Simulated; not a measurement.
# HfSi5: from a guess to a relaxed structure

The task: take a trial cell of HfSi5 to zero force and stress.

Program: an electronic-structure code. Level of theory: DFT PBE, scalar-relativistic, plane waves, PAW. These are calculated values, not measurements.

## Step 1: The system as given

The structure is hexagonal, space group P6/mmm (No. 191). The conventional cell has a = 5.160 Å, b = 5.160 Å, c = 4.301 Å, α = 90.00°, β = 90.00°, γ = 120.00°. Hf (site symmetry 6/mmm) is surrounded by 18 Si at 2.98 to 3.36 Å. Si (site symmetry mmm) has 8 Si at 2.58 to 2.62 Å and 4 Hf at 3.36 Å as nearest neighbours. Si (site symmetry -6m2) is surrounded by 9 Si at 2.62 to 2.98 Å and 3 Hf at 2.98 Å.

Structure file:

```cif
data_structure
_symmetry_space_group_name_H-M 'P 1'
_symmetry_Int_Tables_number 1
_cell_length_a 5.1597
_cell_length_b 5.1597
_cell_length_c 4.3015
_cell_angle_alpha 90.000
_cell_angle_beta 90.000
_cell_angle_gamma 120.000
_cell_volume 99.17
loop_
_atom_site_label
_atom_site_type_symbol
_atom_site_fract_x
_atom_site_fract_y
_atom_site_fract_z
_atom_site_occupancy
Hf1 Hf 0.00000 0.00000 0.00000 1
Si1 Si 0.50000 0.00000 0.50000 1
Si2 Si 0.50000 0.50000 0.50000 1
Si3 Si 0.00000 0.50000 0.50000 1
Si4 Si 0.33333 0.66667 0.00000 1
Si5 Si 0.66667 0.33333 0.00000 1
```

The cell is invented: species swapped into a database cell of YFe5 (P6/mmm, No. 191), with Hf on the Y sites and Si on the Fe sites. The dimensions are guesses.

## Step 2: The guess as it stands, on a coarse mesh

input.yaml

```yaml
crystal:
  lattice:
    - [5.15967597, 0.0, 0.0]
    - [-2.57983799, 4.46841047, 0.0]
    - [0.0, 0.0, 4.30149583]
  atoms:
    - { symbol: Hf, position: [0.0, 0.0, 0.0] }
    - { symbol: Si, position: [0.5, 0.0, 0.5] }
    - { symbol: Si, position: [0.5, 0.5, 0.5] }
    - { symbol: Si, position: [0.0, 0.5, 0.5] }
    - { symbol: Si, position: [0.33333333, 0.66666667, 0.0] }
    - { symbol: Si, position: [0.66666667, 0.33333333, 0.0] }
basis:
  ecutwfc: 420
kpoints:
  mp_grid: { grid: [6, 6, 4] }
hamiltonian:
  xc: pbe
scf:
  occupations: { method: gaussian, width: 0.1 }
  lower_state_search: "off"
output:
  forces: true
  stress: true
  eigenvalues: true
```

Run with:

```
$ dft run input.yaml --threads 1 --pin off --max-ram 2560MiB --backend cpu --events-out ev --progress --plain --runs-dir out
```

Standard output, shortened:

```text
Warning: RAYON_NUM_THREADS=1 ignored (pool sized by the plan → 1); use --threads N
[...]
Pseudopotentials: kind: paw
Pseudopotential: Hf, paw, valence charge 26, recommended cutoff 420 eV (normal), Hf.paw
Pseudopotential: Si, paw, valence charge 4, recommended cutoff 420 eV (normal), Si.paw
Functional definition: PBE
[...]
Crystal: 6 atoms, lattice volume = 99.173 Å³
Basis set: ecut = 420 eV, 1929 PW (Γ), exchange–correlation on 72×72×60 points (8 copies of the dense FFT grid, shifted against one another)
Bands: 29, of which v1, the nominal top of the filled ones, is band 23 counted from 1 (22 counted from 0)
Symmetry: 24 space group operations
Space group: P6/mmm (ITA 191), of the structure as read, at distance tolerance 4.6e-5 Å
[...]
SCF converged after 8 iterations
Free energy (F): -18898.394773 eV
[...]
E sigma→0 (E₀):  -18898.383862 eV
Entropy (-TS):   -0.021823 eV (-3.637 meV/atom)
Fermi energy:    12.353784 eV
[...]
--- Forces (eV/Å), atoms counted from 1 ---
  atom   1  Hf    -0.00000000     0.00000000     0.00000000
  atom   2  Si     0.00000000     0.00000000     0.00000000
  atom   3  Si     0.00000000    -0.00000000     0.00000000
  atom   4  Si     0.00000000    -0.00000000     0.00000000
  atom   5  Si     0.00000000    -0.00000000     0.00000000
  atom   6  Si    -0.00000000     0.00000000    -0.00000000
[...]
--- Stress (GPa, compression-positive) ---
       -7.160905       0.000000       0.000000
        0.000000      -7.160905      -0.000000
        0.000000      -0.000000      -2.252063
  P = ⅓ Tr σ = -5.5246 GPa (-55.246 kbar)
--- Band table (eV; the first three rows and the last of 21) ---
[...]
```

Wall time 4 s (1 thread of AMD EPYC 7R32 (Zen 2), shared host); peak memory 0.39 GiB.

Read-out: pressure -5.5 GPa, largest force 0.00 eV/Å, gap on this mesh none (metal). A guess like this is first relaxed loosely on the coarse mesh.

(Part 1 of 4 ends here.)
